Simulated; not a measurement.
# CH7GeNSi: vertical energies of changing the electron count, by script

A script is to give vertical energies of changing the electron count; the system is CH7GeNSi.

Computed with the Python package of the program. Level of theory: Hartree-Fock/def2-SVPD.

**1. The system**

Bond lengths: N1–C2 1.396 Å, C2–Si3 1.808 Å, C2–Ge4 1.949 Å, Si3–Ge4 2.379 Å, N1–H5 1.093 Å, N1–H6 1.095 Å, C2–H7 1.133 Å, Si3–H8 1.538 Å, Si3–H9 1.455 Å, Ge4–H10 1.596 Å, Ge4–H11 1.462 Å. Angles (14 of 21 angles, heavy atoms first): N1–C2–Si3 110.4°, N1–C2–Ge4 112.9°, Si3–C2–Ge4 78.5°, C2–Si3–Ge4 53.4°, C2–Ge4–Si3 48.1°, N1–C2–H7 118.3°, Si3–C2–H7 117.0°, Ge4–C2–H7 113.3°, C2–N1–H5 108.8°, C2–N1–H6 108.9°, C2–Si3–H8 113.9°, C2–Si3–H9 118.7°, Ge4–Si3–H8 108.0°, Ge4–Si3–H9 116.3°.

The script holds or builds the structure itself.

**2. Script**

Input file ip_ch7gensi.py:

```python
import dft as az


def total_energy(molecule, charge=0, unpaired=0):
    calc = (
        molecule.calculation()
        .basis(gaussian="def2-SVPD")
        .functional("hf")
    )
    if charge:
        calc = calc.charge(charge)
    if unpaired:
        calc = calc.spin("collinear", total=unpaired)
    return calc.run().report["free_energy_ev"]

GEOMETRY = """
N    -1.31320    0.74910   -0.23130
C     0.05790    0.57910   -0.03080
Si    0.35800   -0.56410    1.33800
Ge    0.77660   -0.97180   -0.96800
H    -1.47260    1.20550   -1.21180
H    -1.67570    1.53590    0.43920
H     0.72720    1.49050   -0.09510
H     1.71180   -0.35670    2.03810
H    -0.77500   -1.26650    1.92220
H    -0.44960   -1.70620   -1.67900
H     2.12010   -0.75180   -1.50090
"""

ch7gensi = az.Crystal.molecule()
for line in GEOMETRY.strip().splitlines():
    symbol, *xyz = line.split()
    ch7gensi = ch7gensi.atom(symbol, [float(v) for v in xyz])

parent = total_energy(ch7gensi, 0, 0)
cation = total_energy(ch7gensi, 1, 1)
print(f"E(N)   = {parent:.5f} eV")
print(f"E(N-1) = {cation:.5f} eV  (1 unpaired)")
print(f"vertical ionisation energy {cation - parent:.3f} eV")
anion = total_energy(ch7gensi, -1, 1)
print(f"E(N+1) = {anion:.5f} eV  (1 unpaired)")
print(f"vertical electron affinity {parent - anion:.3f} eV" + ("" if anion < parent else " (unbound in this basis)"))
print(f"fundamental gap IP - EA = {cation + anion - 2 * parent:.3f} eV")
```

**3. Launch**

On the command line:

```bash
$ python ip_ch7gensi.py
```

What it wrote:

```text
E(N)   = -66944.49992 eV
E(N-1) = -66937.77894 eV  (1 unpaired)
vertical ionisation energy 6.721 eV
E(N+1) = -66942.72684 eV  (1 unpaired)
vertical electron affinity -1.773 eV (unbound in this basis)
fundamental gap IP - EA = 8.494 eV
```

It took 32 s on 1 thread of Intel Xeon 6975P-C (Granite Rapids), shared host; peak memory 0.59 GiB.

Lines on the test bed's own set-up are left out of the output.

**4. What each run gave**

One row for each of the 3 runs:

| run | system | unpaired or total moment | energy (eV) | <S²> | SCF cycles | CPU time (s) |
| --- | --- | --- | --- | --- | --- | --- |
| 1 | CH7GeNSi | not set | -66944.4999 | 0.00 | 12 | 1.6 |
| 2 | CH7GeNSi, charge +1 | 1 | -66937.7789 | 0.76 | 42 | 7.5 |
| 3 | CH7GeNSi, charge -1 | 1 | -66942.7268 | 0.78 | 179 | 22 |

Totals carry meaning only in balanced differences at one level of theory.

**5. What came out**

| quantity | value |
| --- | --- |
| vertical ionisation energy | 6.721 eV |
| vertical electron affinity | -1.773 eV |
| runs compared | 3 |

In words: The ionisation energy is a difference of two total energies at the neutral geometry. The added electron isn't bound in this basis, so the negative affinity reflects the basis as much as the molecule. At this unrelaxed geometry removing an electron costs 6.72 eV and an added one is unbound in this basis (by 1.77 eV). Notes:
- The geometry is a force-field or estimated start, not a minimum of this method, and the basis set is short of its limit. All parts are taken at fixed geometry, without zero-point energy. At an unrelaxed start these energies can be a whole eV from those at the minimum, and a small affinity can change sign.
- A negative electron affinity means that the anion is unbound here; its size hangs on the basis and tends to about zero as the basis grows, and so does its part in any gap built on it.
